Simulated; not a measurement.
# AgPbF2: from a guess to a relaxed structure, part 3 of 3

Where does this trial cell of AgPbF2 go when cell and atoms are let free?

DFT PBE, scalar-relativistic, plane waves, PAW. Earlier steps stand in the parts before.

**4. Full relaxation**

The end of the coarse run is made exact in the group found at a tolerance of 0.06 Å and reduced to its primitive cell.

Input file input.yaml:

```yaml
crystal:
  lattice:
    - [3.3819531325, 0.0, 0.0]
    - [-1.6909765662, 2.9288573271, 0.0]
    - [0.0, 0.0, 7.2136364575]
  atoms:
    - { symbol: Ag, position: [0.0, 0.0, 0.0] }
    - { symbol: Pb, position: [0.0, 0.0, 0.5] }
    - { symbol: F, position: [0.3333333333, 0.6666666667, 0.7746369454] }
    - { symbol: F, position: [0.6666666667, 0.3333333333, 0.2253630546] }
basis:
  ecutwfc: 420
kpoints:
  mp_grid: { grid: [15, 15, 8] }
hamiltonian:
  xc: pbe
scf:
  occupations: { method: gaussian, width: 0.1 }
output:
  forces: true
  stress: true
  eigenvalues: true
  write_density: true
  write_potential: true
  elf: true
  volumetric_format: npy
relax:
  adjacent_minimum: "off"
  f_tol: 0.01
  max_steps: 80
  cell: { stress_tol: 0.05 }
```

On the command line:

```console
> dft run input.yaml --threads 1 --pin off --max-ram 2048MiB --backend cpu --events-out ev --progress --plain --runs-dir out
```

Standard output:

```text
Warning: RAYON_NUM_THREADS=1 ignored (pool sized by the plan → 1); use --threads N
Engine: dft, aarch64-unknown-linux-gnu
Pseudopotentials: kind: paw
Pseudopotential: Ag, paw, valence charge 19, recommended cutoff 420 eV (normal), Ag.paw
Pseudopotential: Pb, paw, valence charge 14, recommended cutoff 420 eV (normal), Pb.paw
Pseudopotential: F, paw, valence charge 7, recommended cutoff 420 eV (normal), F.paw
Functional definition: PBE
  parameter kappa = 0.804
  parameter beta = 0.06672455060314922
  exchange = pbe_x(kappa = kappa, mu = beta*pi^2/3)
  correlation = pbe_c(beta = beta)
Crystal: 4 atoms, lattice volume = 71.453 Å³
Basis set: ecut = 420 eV, 1429 PW (Γ), exchange–correlation on 48×48×100 points (8 copies of the dense FFT grid, shifted against one another)
Bands: 29, of which v1, the nominal top of the filled ones, is band 24 counted from 1 (23 counted from 0)
Symmetry: 12 space group operations
Space group: P-3m1 (ITA 164), of the structure as read, at distance tolerance 4.1e-5 Å
k-points: 192 of 1800
Non-local potential: Ag, projectors of the file, l = 0: 3, l = 1: 2, l = 2: 2, l = 3: 1
Non-local potential: Pb, projectors of the file, l = 0: 2, l = 1: 2, l = 2: 2, l = 3: 2
Non-local potential: F, projectors of the file, l = 0: 2, l = 1: 2, l = 2: 1
PAW form: soft (Blöchl's): semilocal exchange-correlation on the pseudo side does not see the compensation charge
PAW one-centre angular grid: Ag, 590 points (default); XC on 64 Gauss nodes
PAW one-centre angular grid: Pb, 590 points (default); XC on 64 Gauss nodes
PAW one-centre angular grid: F, 110 points (default); XC on 64 Gauss nodes
Initial density: superposition of atomic densities (neutral atoms: chi_scale 0, normalization atom), corrected by the library's trained network
Initial wavefunctions: pseudopotential atomic-orbital guess
Functional: x = pbe(κ = 0.804, μ = 0.2195149727645171), c = pbe(β = 0.06672455060314922)
SCF iter   1: F=—  HF=-21112.869721 eV  |F-HF|=—  |Δ(HF+E_count)|=         —  Δρ=4.82e-3  dr2=1.24e-2  ethr=1.77e-3  ⟨swp⟩=6.4  Hψ=22558  notcnv=0
preconditioner: auto → LDOS  [metal: Δε(μ)=0.037 eV  Ē_g=14.262 eV  σ=0.100 eV  W_gap=0.21  n_scr=22 (ndim 8)  ℏωp=27.4 eV  f_vac=0.037  D(μ)=0.80/eV (n_scr^D=2)  β→1.0]
SCF iter   2: F=—  HF=-21112.872187 eV  |F-HF|=—  |Δ(HF+E_count)|=   2.47e-3  Δρ=4.52e-3  dr2=9.11e-3  ethr=2.63e-5  ⟨swp⟩=2.0  Hψ=11465  notcnv=0  defer=95
SCF iter   3: F=—  HF=-21112.869853 eV  |F-HF|=—  |Δ(HF+E_count)|=   2.33e-3  Δρ=6.26e-4  dr2=2.76e-4  ethr=1.94e-5  ⟨swp⟩=2.0  Hψ=9066  notcnv=0  defer=95
SCF iter   4: F=—  HF=-21112.869869 eV  |F-HF|=—  |Δ(HF+E_count)|=   1.63e-5  Δρ=4.24e-4  dr2=1.13e-4  ethr=5.87e-7  ⟨swp⟩=2.0  Hψ=9850  notcnv=0  defer=95
SCF iter   5: F=—  HF=-21112.869839 eV  |F-HF|=—  |Δ(HF+E_count)|=   3.07e-5  Δρ=6.67e-5  dr2=4.25e-6  ethr=2.41e-7  ⟨swp⟩=2.0  Hψ=9684  notcnv=0  defer=95
SCF iter   6: F=—  HF=-21112.869860 eV  |F-HF|=—  |Δ(HF+E_count)|=   2.14e-5  Δρ=1.54e-5  dr2=2.14e-7  ethr=9.04e-9  ⟨swp⟩=2.2  Hψ=7842  notcnv=0  defer=95
SCF iter   7: F=-21112.869860 eV  HF=-21112.869860 eV  |F-HF|=9.12e-9  |Δ(HF+E_count)|=   2.92e-8  Δρ=3.47e-6  dr2=6.22e-9  ethr=2.13e-10  ⟨swp⟩=12.5  Hψ=39380  notcnv=0
SCF 1 converged in 7 iterations: F = -21112.869860 eV  dr2 = 6.22e-9
relax step   1: F+E_penalty+E_count = -21112.86985994 eV  Δ(F+E_penalty+E_count) = +0.000e0 eV  max|allowed force component| = 6.448e-2 eV/Å  Δτ_max = 0.0000 Å  P = -0.099 GPa  Ω = 71.453 Å³  (7 SCF iters, dr2 threshold 1.00e-7 eV, accepted)
Crystal: 4 atoms, lattice volume = 71.345 Å³
Initial density: handed on by an earlier stage of this run
Initial wavefunctions: those handed on with the density
iter 1 solved again at ethr=1.76e-5 eV; its pass at ethr=3.10e-3 eV (dr2=8.29e-3 eV) is discarded
SCF iter   1: F=—  HF=-21112.875194 eV  |F-HF|=—  |Δ(HF+E_count)|=         —  Δρ=3.32e-3  dr2=8.18e-3  ethr=1.76e-5  ⟨swp⟩=1.0  Hψ=27883  notcnv=0
preconditioner: auto → LDOS  [insulator: Δε(μ)=0.116 eV  Ē_g=14.258 eV  σ=0.100 eV  W_gap=0.58  n_scr=22 (ndim 8)  ℏωp=27.5 eV  f_vac=0.037  D(μ)=0.61/eV (n_scr^D=2)  ε∞_Penn≈4.7  β→1.0]
SCF iter   2: F=—  HF=-21112.873209 eV  |F-HF|=—  |Δ(HF+E_count)|=   1.99e-3  Δρ=1.69e-3  dr2=1.93e-3  ethr=1.74e-5  ⟨swp⟩=2.0  Hψ=8570  notcnv=0
SCF iter   3: F=—  HF=-21112.872493 eV  |F-HF|=—  |Δ(HF+E_count)|=   7.16e-4  Δρ=3.93e-4  dr2=9.48e-5  ethr=4.11e-6  ⟨swp⟩=2.0  Hψ=8766  notcnv=0
SCF iter   4: F=—  HF=-21112.872538 eV  |F-HF|=—  |Δ(HF+E_count)|=   4.53e-5  Δρ=2.08e-4  dr2=2.13e-5  ethr=2.02e-7  ⟨swp⟩=2.0  Hψ=9312  notcnv=0
SCF iter   5: F=—  HF=-21112.872535 eV  |F-HF|=—  |Δ(HF+E_count)|=   3.11e-6  Δρ=3.23e-5  dr2=6.31e-7  ethr=4.53e-8  ⟨swp⟩=2.0  Hψ=6919  notcnv=0
SCF iter   6: F=-21112.872535 eV  HF=-21112.872535 eV  |F-HF|=3.81e-8  |Δ(HF+E_count)|=   2.55e-7  Δρ=1.23e-5  dr2=8.26e-8  ethr=8.51e-10  ⟨swp⟩=9.8  Hψ=39516  notcnv=0
SCF 2 converged in 6 iterations: F = -21112.872535 eV  dr2 = 8.26e-8
relax step   2: F+E_penalty+E_count = -21112.87253490 eV  Δ(F+E_penalty+E_count) = -2.675e-3 eV  max|allowed force component| = 4.759e-2 eV/Å  Δτ_max = 0.0216 Å  P = -0.231 GPa  Ω = 71.345 Å³  energy of the carried Pulay correction = +2.525e-4 eV  (6 SCF iters, dr2 threshold 4.00e-7 eV, accepted)
Crystal: 4 atoms, lattice volume = 71.052 Å³
iter 1 solved again at ethr=4.21e-6 eV; its pass at ethr=3.10e-3 eV (dr2=1.98e-3 eV) is discarded
SCF iter   1: F=—  HF=-21112.874647 eV  |F-HF|=—  |Δ(HF+E_count)|=         —  Δρ=1.57e-3  dr2=2.01e-3  ethr=4.21e-6  ⟨swp⟩=2.1  Hψ=27208  notcnv=0
preconditioner: auto → LDOS  [metal: Δε(μ)=0.067 eV  Ē_g=14.294 eV  σ=0.100 eV  W_gap=0.35  n_scr=22 (ndim 8)  ℏωp=27.5 eV  f_vac=0.037  D(μ)=0.71/eV (n_scr^D=2)  β→1.0]
SCF iter   2: F=—  HF=-21112.874264 eV  |F-HF|=—  |Δ(HF+E_count)|=   3.83e-4  Δρ=1.21e-3  dr2=8.36e-4  ethr=4.21e-6  ⟨swp⟩=2.0  Hψ=9308  notcnv=0
SCF iter   3: F=—  HF=-21112.874018 eV  |F-HF|=—  |Δ(HF+E_count)|=   2.47e-4  Δρ=2.76e-4  dr2=3.75e-5  ethr=1.78e-6  ⟨swp⟩=2.0  Hψ=9179  notcnv=0
SCF iter   4: F=—  HF=-21112.874043 eV  |F-HF|=—  |Δ(HF+E_count)|=   2.59e-5  Δρ=5.58e-5  dr2=1.68e-6  ethr=7.98e-8  ⟨swp⟩=2.0  Hψ=8686  notcnv=0
SCF iter   5: F=—  HF=-21112.874043 eV  |F-HF|=—  |Δ(HF+E_count)|=   7.32e-8  Δρ=2.81e-5  dr2=4.65e-7  ethr=8.51e-10  ⟨swp⟩=10.0  Hψ=41033  notcnv=0
SCF iter   6: F=-21112.874043 eV  HF=-21112.874043 eV  |F-HF|=4.20e-9  |Δ(HF+E_count)|=   8.57e-8  Δρ=5.51e-6  dr2=1.61e-8  ethr=8.51e-10  ⟨swp⟩=8.0  Hψ=33032  notcnv=0
SCF 3 converged in 6 iterations: F = -21112.874043 eV  dr2 = 1.61e-8
relax step   3: F+E_penalty+E_count = -21112.87404330 eV  Δ(F+E_penalty+E_count) = -1.508e-3 eV  max|allowed force component| = 9.723e-5 eV/Å  Δτ_max = 0.0102 Å  P = +0.064 GPa  Ω = 71.052 Å³  energy of the carried Pulay correction = +9.364e-4 eV  (6 SCF iters, dr2 threshold 4.00e-7 eV, accepted)
Crystal: 4 atoms, lattice volume = 71.123 Å³
iter 1 solved again at ethr=4.53e-8 eV; its pass at ethr=3.10e-3 eV (dr2=2.13e-5 eV) is discarded
SCF iter   1: F=—  HF=-21112.873871 eV  |F-HF|=—  |Δ(HF+E_count)|=         —  Δρ=1.35e-4  dr2=1.74e-5  ethr=4.53e-8  ⟨swp⟩=2.0  Hψ=26879  notcnv=0
preconditioner: auto → LDOS  [metal: Δε(μ)=0.024 eV  Ē_g=14.284 eV  σ=0.100 eV  W_gap=0.13  n_scr=22 (ndim 8)  ℏωp=27.5 eV  f_vac=0.037  D(μ)=0.70/eV (n_scr^D=2)  β→1.0]
SCF iter   2: F=—  HF=-21112.873901 eV  |F-HF|=—  |Δ(HF+E_count)|=   3.02e-5  Δρ=1.83e-4  dr2=1.92e-5  ethr=3.69e-8  ⟨swp⟩=2.0  Hψ=9889  notcnv=0
SCF iter   3: F=—  HF=-21112.873897 eV  |F-HF|=—  |Δ(HF+E_count)|=   4.82e-6  Δρ=4.14e-5  dr2=8.45e-7  ethr=3.69e-8  ⟨swp⟩=2.0  Hψ=9857  notcnv=0
SCF iter   4: F=—  HF=-21112.873896 eV  |F-HF|=—  |Δ(HF+E_count)|=   2.44e-7  Δρ=1.23e-5  dr2=6.92e-8  ethr=1.80e-9  ⟨swp⟩=2.0  Hψ=10017  notcnv=0
SCF iter   5: F=-21112.873896 eV  HF=-21112.873896 eV  |F-HF|=1.27e-10  |Δ(HF+E_count)|=   1.71e-8  Δρ=1.29e-6  dr2=1.84e-9  ethr=6.38e-11  ⟨swp⟩=7.6  Hψ=32331  notcnv=0
SCF 4 converged in 5 iterations: F = -21112.873896 eV  dr2 = 1.84e-9
relax step   4: F+E_penalty+E_count = -21112.87389631 eV  Δ(F+E_penalty+E_count) = +1.470e-4 eV  max|allowed force component| = 2.946e-4 eV/Å  Δτ_max = 0.0002 Å  P = -0.007 GPa  Ω = 71.123 Å³  energy of the carried Pulay correction = +7.689e-4 eV  (5 SCF iters, dr2 threshold 3.00e-8 eV, accepted)
Initial wavefunctions: pseudopotential atomic-orbital guess (no wavefunctions were taken with the density)
iter 1 solved again at ethr=1.88e-8 eV; its pass at ethr=3.10e-3 eV (dr2=8.86e-6 eV) is discarded
SCF iter   1: F=—  HF=-21112.873313 eV  |F-HF|=—  |Δ(HF+E_count)|=         —  Δρ=8.49e-5  dr2=6.16e-7  ethr=1.88e-8  ⟨swp⟩=4.1  Hψ=39732  notcnv=0
preconditioner: auto → LDOS  [metal: Δε(μ)=0.024 eV  Ē_g=14.284 eV  σ=0.100 eV  W_gap=0.14  n_scr=22 (ndim 8)  ℏωp=27.5 eV  f_vac=0.038  D(μ)=0.70/eV (n_scr^D=2)  β→1.0]
SCF iter   2: F=—  HF=-21112.873361 eV  |F-HF|=—  |Δ(HF+E_count)|=   4.82e-5  Δρ=1.94e-5  dr2=1.40e-7  ethr=1.31e-9  ⟨swp⟩=2.0  Hψ=9311  notcnv=0
SCF iter   3: F=—  HF=-21112.873361 eV  |F-HF|=—  |Δ(HF+E_count)|=   1.85e-8  Δρ=1.18e-5  dr2=6.76e-8  ethr=2.99e-10  ⟨swp⟩=2.0  Hψ=9310  notcnv=0
SCF iter   4: F=—  HF=-21112.873361 eV  |F-HF|=—  |Δ(HF+E_count)|=   1.39e-8  Δρ=4.18e-6  dr2=7.69e-9  ethr=1.44e-10  ⟨swp⟩=2.1  Hψ=7007  notcnv=0
SCF iter   5: F=—  HF=-21112.873361 eV  |F-HF|=—  |Δ(HF+E_count)|=   1.79e-9  Δρ=9.74e-7  dr2=5.12e-10  ethr=1.64e-11  ⟨swp⟩=2.0  Hψ=7161  notcnv=0
SCF iter   6: F=-21112.873361 eV  HF=-21112.873361 eV  |F-HF|=3.64e-12  |Δ(HF+E_count)|=  1.56e-10  Δρ=1.22e-7  dr2=8.78e-12  ethr=1.00e-12  ⟨swp⟩=5.0  Hψ=30335  notcnv=0
SCF 5 converged in 6 iterations: F = -21112.873361 eV  dr2 = 8.78e-12
relax step   5: F+E_penalty+E_count = -21112.87336113 eV  Δ(F+E_penalty+E_count) = +5.352e-4 eV  max|allowed force component| = 1.477e-4 eV/Å  Δτ_max = 0.0000 Å  P = -0.022 GPa  Ω = 71.123 Å³  stress off target by 5.75e-2 GPa  SCF on the basis re-selected at this cell (its energy is not comparable with the rows above)  (6 SCF iters)
basis re-selected at this cell: Δ(F+E_penalty+E_count) = +5.352e-4 eV, ΔP = -0.015 GPa vs the last step (what re-selecting the basis moved, of the pressure what is left beyond the Pulay correction that the steps carried, after the strain that the cell walked since its last selection, with what the two solves' SCF thresholds leave and, on support functions, any second-order correction that the steps lacked; it is no measure of the basis error at this ecutwfc). This SCF's stress stands 5.75e-2 GPa from its target on what of the cell is left free (relax.cell.stress_tol is 5.00e-2 GPa) and its largest allowed force component is 1.48e-4 eV/Å (relax.f_tol is 1.00e-2 eV/Å): not within both, so this SCF does not close the relaxation
Crystal: 4 atoms, lattice volume = 71.069 Å³
iter 1 solved again at ethr=3.20e-8 eV; its pass at ethr=3.10e-3 eV (dr2=1.50e-5 eV) is discarded
SCF iter   1: F=—  HF=-21112.873496 eV  |F-HF|=—  |Δ(HF+E_count)|=         —  Δρ=1.79e-4  dr2=2.02e-5  ethr=3.20e-8  ⟨swp⟩=3.3  Hψ=29758  notcnv=0
preconditioner: auto → LDOS  [metal: Δε(μ)=0.025 eV  Ē_g=14.288 eV  σ=0.100 eV  W_gap=0.14  n_scr=22 (ndim 8)  ℏωp=27.5 eV  f_vac=0.037  D(μ)=0.69/eV (n_scr^D=2)  β→1.0]
SCF iter   2: F=—  HF=-21112.873531 eV  |F-HF|=—  |Δ(HF+E_count)|=   3.59e-5  Δρ=1.19e-4  dr2=8.94e-6  ethr=3.20e-8  ⟨swp⟩=2.0  Hψ=9507  notcnv=0
SCF iter   3: F=—  HF=-21112.873520 eV  |F-HF|=—  |Δ(HF+E_count)|=   1.11e-5  Δρ=3.64e-5  dr2=6.12e-7  ethr=1.90e-8  ⟨swp⟩=2.0  Hψ=9309  notcnv=0
SCF iter   4: F=—  HF=-21112.873525 eV  |F-HF|=—  |Δ(HF+E_count)|=   4.41e-6  Δρ=5.08e-6  dr2=1.80e-8  ethr=1.30e-9  ⟨swp⟩=2.0  Hψ=9191  notcnv=0
SCF iter   5: F=-21112.873525 eV  HF=-21112.873525 eV  |F-HF|=2.40e-9  |Δ(HF+E_count)|=   9.37e-9  Δρ=2.70e-6  dr2=4.34e-9  ethr=1.76e-11  ⟨swp⟩=7.7  Hψ=32563  notcnv=0
SCF 6 converged in 5 iterations: F = -21112.873525 eV  dr2 = 4.34e-9
relax step   6: F+E_penalty+E_count = -21112.87352469 eV  Δ(F+E_penalty+E_count) = -1.636e-4 eV  max|allowed force component| = 2.138e-3 eV/Å  Δτ_max = 0.0004 Å  P = -0.001 GPa  Ω = 71.069 Å³  energy of the carried Pulay correction = +1.245e-4 eV  (5 SCF iters, dr2 threshold 8.27e-9 eV, accepted)
iter 1 solved again at ethr=1.79e-8 eV; its pass at ethr=3.10e-3 eV (dr2=8.40e-6 eV) is discarded
SCF iter   1: F=—  HF=-21112.873372 eV  |F-HF|=—  |Δ(HF+E_count)|=         —  Δρ=1.34e-5  dr2=2.17e-8  ethr=1.79e-8  ⟨swp⟩=4.2  Hψ=40012  notcnv=0
preconditioner: auto → LDOS  [metal: Δε(μ)=0.025 eV  Ē_g=14.289 eV  σ=0.100 eV  W_gap=0.14  n_scr=22 (ndim 8)  ℏωp=27.5 eV  f_vac=0.037  D(μ)=0.69/eV (n_scr^D=2)  β→1.0]
SCF iter   2: F=—  HF=-21112.873406 eV  |F-HF|=—  |Δ(HF+E_count)|=   3.41e-5  Δρ=6.77e-6  dr2=2.26e-8  ethr=4.62e-11  ⟨swp⟩=2.0  Hψ=10097  notcnv=0
SCF iter   3: F=—  HF=-21112.873406 eV  |F-HF|=—  |Δ(HF+E_count)|=   5.74e-9  Δρ=2.24e-6  dr2=2.53e-9  ethr=4.62e-11  ⟨swp⟩=2.0  Hψ=10067  notcnv=0
SCF iter   4: F=—  HF=-21112.873406 eV  |F-HF|=—  |Δ(HF+E_count)|=  3.27e-10  Δρ=5.48e-7  dr2=1.18e-10  ethr=5.38e-12  ⟨swp⟩=2.0  Hψ=9784  notcnv=0
SCF iter   5: F=-21112.873406 eV  HF=-21112.873406 eV  |F-HF|=7.28e-12  |Δ(HF+E_count)|=  1.09e-11  Δρ=1.08e-7  dr2=4.98e-12  ethr=1.00e-12  ⟨swp⟩=7.1  Hψ=28121  notcnv=0
SCF 7 converged in 5 iterations: F = -21112.873406 eV  dr2 = 4.98e-12
relax step   7: F+E_penalty+E_count = -21112.87340564 eV  Δ(F+E_penalty+E_count) = +1.190e-4 eV  max|allowed force component| = 2.137e-3 eV/Å  Δτ_max = 0.0000 Å  P = -0.003 GPa  Ω = 71.069 Å³  stress off target by 6.68e-3 GPa  SCF on the basis re-selected at this cell (its energy is not comparable with the rows above)  (5 SCF iters)
basis re-selected at this cell: Δ(F+E_penalty+E_count) = +1.190e-4 eV, ΔP = -0.002 GPa vs the last step (what re-selecting the basis moved, of the pressure what is left beyond the Pulay correction that the steps carried, after the strain that the cell walked since its last selection, with what the two solves' SCF thresholds leave and, on support functions, any second-order correction that the steps lacked; it is no measure of the basis error at this ecutwfc). This SCF's stress stands 6.68e-3 GPa from its target on what of the cell is left free (relax.cell.stress_tol is 5.00e-2 GPa) and its largest allowed force component is 2.14e-3 eV/Å (relax.f_tol is 1.00e-2 eV/Å): within both
SCF converged after 5 iterations
Free energy (F): -21112.873406 eV
Harris-Foulkes:  -21112.873406 eV  (|F-HF|=7.28e-12)
Internal energy: -21112.869972 eV  (E = F + TS)
E sigma→0 (E₀):  -21112.871689 eV
Entropy (-TS):   -0.003434 eV (-0.859 meV/atom)
Fermi energy:    9.233494 eV
--- Per-component energies (eV) ---
  E_band       = -427.086123
  E_kinetic    = 1226.403609
  E_local      = -5141.120994  (includes V_loc(G=0)·N_el)
  E_nonlocal   = 581.243043
  E_hartree    = 2177.684539
  E_xc         = -562.726813
  E_vxc        = -568.215839  (∫ρ·V_xc dr)
  E_paw        = -14710.246203  (= ΣΔE_a)
  E_vpaw       = -880.769322  (= ΣTr[D̂ρ^β])
  E_aug_tail   = 0.004404  (compensation charges beyond the density's cutoff)
  E_ewald      = -4684.111557
  E_smearing   = -0.003434  (= −TS)
  E_closure    = 0.000000  (closes the sum)
  Σ components = -21112.873406   (vs F -21112.873406, Δ=0.00e0)
--- Forces (eV/Å), atoms counted from 1 ---
  atom   1  Ag     0.00000000    -0.00000000     0.00000000
  atom   2  Pb     0.00000000     0.00000000     0.00000000
  atom   3  F     -0.00000000    -0.00000000    -0.00213741
  atom   4  F     -0.00000000     0.00000000     0.00213741
  max |Σ_I F_I| component: 9.25e-18 eV/Å
--- Stress (GPa, compression-positive) ---
       -0.006684      -0.000000       0.000000
        0.000000      -0.006684      -0.000000
        0.000000      -0.000000       0.003491
  P = ⅓ Tr σ = -0.0033 GPa (-0.033 kbar)
--- Band table (eV; the first three rows and the last of 192) ---
  k-point 0: bands = ["-80.9248", "-44.4699", "-44.4699", "-44.4468", "-13.6277", "-13.5530", "-8.0928", "-7.9879", "-7.9879", "-7.7983", "-7.7983", "-1.1568", "4.2118", "4.3603", "4.8328", "4.8328", "5.3708", "5.3708", "6.3808", "6.5557", "6.5557", "7.3496", "7.3496", "10.0043", "10.1484", "17.3179", "17.3800", "17.3800", "19.6671"]
  k-point 1: bands = ["-80.9248", "-44.4699", "-44.4699", "-44.4468", "-13.6251", "-13.5557", "-8.0928", "-7.9879", "-7.9879", "-7.7983", "-7.7983", "-1.1533", "3.9413", "4.6785", "4.8283", "4.8283", "5.3771", "5.3771", "6.3772", "6.5551", "6.5551", "7.3483", "7.3483", "9.3836", "10.8314", "16.8613", "17.3836", "17.3836", "20.1001"]
  k-point 2: bands = ["-80.9247", "-44.4699", "-44.4699", "-44.4468", "-13.6175", "-13.5634", "-8.0927", "-7.9879", "-7.9879", "-7.7982", "-7.7982", "-1.1449", "3.6832", "4.8181", "4.8181", "5.0674", "5.3919", "5.3919", "6.3663", "6.5536", "6.5536", "7.3452", "7.3452", "8.7921", "11.6123", "15.9964", "17.3924", "17.3924", "20.5816"]
  k-point 191: bands = ["-80.9235", "-44.4838", "-44.4838", "-44.4443", "-13.4558", "-13.4558", "-7.9114", "-7.9114", "-7.8453", "-7.8334", "-7.8334", "2.1277", "3.9987", "4.0680", "4.0680", "4.2762", "4.2762", "5.6381", "6.6997", "6.6997", "6.9531", "7.4467", "7.4467", "9.3499", "9.3499", "13.3197", "14.7750", "15.9519", "15.9519"]
--- Relaxed structure (5 steps of the walk, 5 accepted, 2 SCFs on fresh bases) ---
  F+E_penalty+E_count = -21112.87340564 eV   max|allowed force component| = 2.137e-3 eV/Å   (the final SCF, on the basis selected at the relaxed cell)
  cell:  # Å, volume = 71.0692 Å³
    - [3.354697451121126, -2.8634860438026326e-11, -4.692006299363403e-20]
    - [-1.6773487255357644, 2.905253214696118, 1.75108058991526e-19]
    - [-1.000795291155263e-19, 3.735018874816616e-19, 7.291957500642709]
  atoms:
    - { symbol: Ag, position: [5.6141964190591955e-34, -8.93670737032857e-36, -1.8787371994576016e-21] }
    - { symbol: Pb, position: [3.912045199536573e-34, 0.0, 0.5] }
    - { symbol: F, position: [0.3333333333333333, 0.6666666666666667, 0.7761431090241349] }
    - { symbol: F, position: [0.6666666666666667, 0.33333333333333326, 0.22385689097586495] }
```

Wall time 2.6 min (1 thread of Arm Neoverse V1, shared host); peak memory 0.58 GiB.

Relaxation path:

```
step  energy from step 1 (eV/cell)  largest force component (eV/Å)  pressure (GPa)  volume (Å³)
   1                        0.0000                          0.0645           -0.10        71.45
   2                       -0.0027                          0.0476           -0.23        71.34
   3                       -0.0042                          0.0001            0.06        71.05
   4                       -0.0040                          0.0003           -0.01        71.12
   5                       -0.0035                          0.0001           -0.02        71.12
   6                       -0.0037                          0.0021            0.00        71.07
   7                       -0.0035                          0.0021            0.00        71.07
```

Step 1 is the start. Steps 5, 7 each repeat the geometry before them on a plane-wave basis chosen anew, so the energy can jump there without any move.

|  | before | after | change |
| --- | --- | --- | --- |
| a (Å) | 3.382 | 3.355 | -0.8 % |
| b (Å) | 3.382 | 3.355 | -0.8 % |
| c (Å) | 7.214 | 7.292 | +1.1 % |
| volume (Å³/atom) | 17.86 | 17.77 | -0.5 % |
| shortest distance (Å) | 2.541 | 2.533 | -0.3 % |
| space group (0.01 Å) | P-3m1 | P-3m1 | same |

Forces and stress were held to the start's 12 operations: a distortion of lower symmetry was not tested.

Density in a lattice plane of the grid's cell (edges 3.35 and 7.29 Å, at 1.000 of the third edge), which holds Ag and Pb.

Ten even steps from ' ' (0.05 e/Å³) to '@' (21.09 e/Å³):
```
**==::              ::==
....                  ..
                        
                        
                        
                        
                        
                        
--::..              ..::
==--..              ..--
--::..              ..::
                        
                        
                        
                        
                        
                        
....                  ..
**==::              ::==
@@##--              --##
```
Columns run along the first of these edges and rows up along the second, over one cell in 12 and 20 even steps from the bottom left corner. Atoms in the plane (fractional): Ag at (0.00, 1.00), Pb at (0.00, 0.50).

ELF in the same plane.

Ten even steps from ' ' (0.00) to '@' (0.87):
```
%%##**--..      ..--**##
++++--::          ::--++
::::..    ::::::    ..::
        ::==++==::      
      ..::==++==::..    
....    ..::::::..    ..
==----..          ..----
========::......::======
  ..--====--::--====--..
    ::====--::--====::  
  ..--====--::--====--..
========::......::======
==----..          ..----
....    ..::::::..    ..
      ..::==++==::..    
        ::==++==::      
::::..    ::::::    ..::
++++--::          ::--++
%%##**--..      ..--**##
@@%%**==::      ::==**%%
```
Columns run along the first of these edges and rows up along the second, over one cell in 12 and 20 even steps from the bottom left corner. Atoms in the plane (fractional): Ag at (0.00, 1.00), Pb at (0.00, 0.50).

Both are smooth fields of the valence electrons: close to the nuclei they are not physical.

Outside the cores ELF peaks at 0.82 in the shell around F, 0.6 Å from F.

**5. Summary of results**

What follows sums up all 3 parts. Changes of volume or cell count from the first structure of part 1.

| quantity | value |
| --- | --- |
| symmetry at the end (tolerance 0.05 Å) | space group P-3m1 (No. 164) |
| conventional cell | a = 3.355 Å, b = 3.355 Å, c = 7.292 Å, α = 90.00°, β = 90.00°, γ = 120.00° |
| volume | 17.77 Å³/atom |
| energy over the elements (uncorrected; H, N, O, F and Cl as molecules) | -1.18 eV/atom |
| gap on the mesh | none (metal) |

What this shows: The space group P-3m1 (No. 164) is kept, and the volume per atom grows by 74.1 % from the first guess. It lies below the elements, which doesn't yet make it stable: competing phases were not computed in this session. No finished test with a distortion of lower symmetry is shown, so the end may be a saddle point. The runs treat Pb without spin-orbit coupling. The final runs have no spin polarisation, so no magnetic state was tried and one may lie lower.
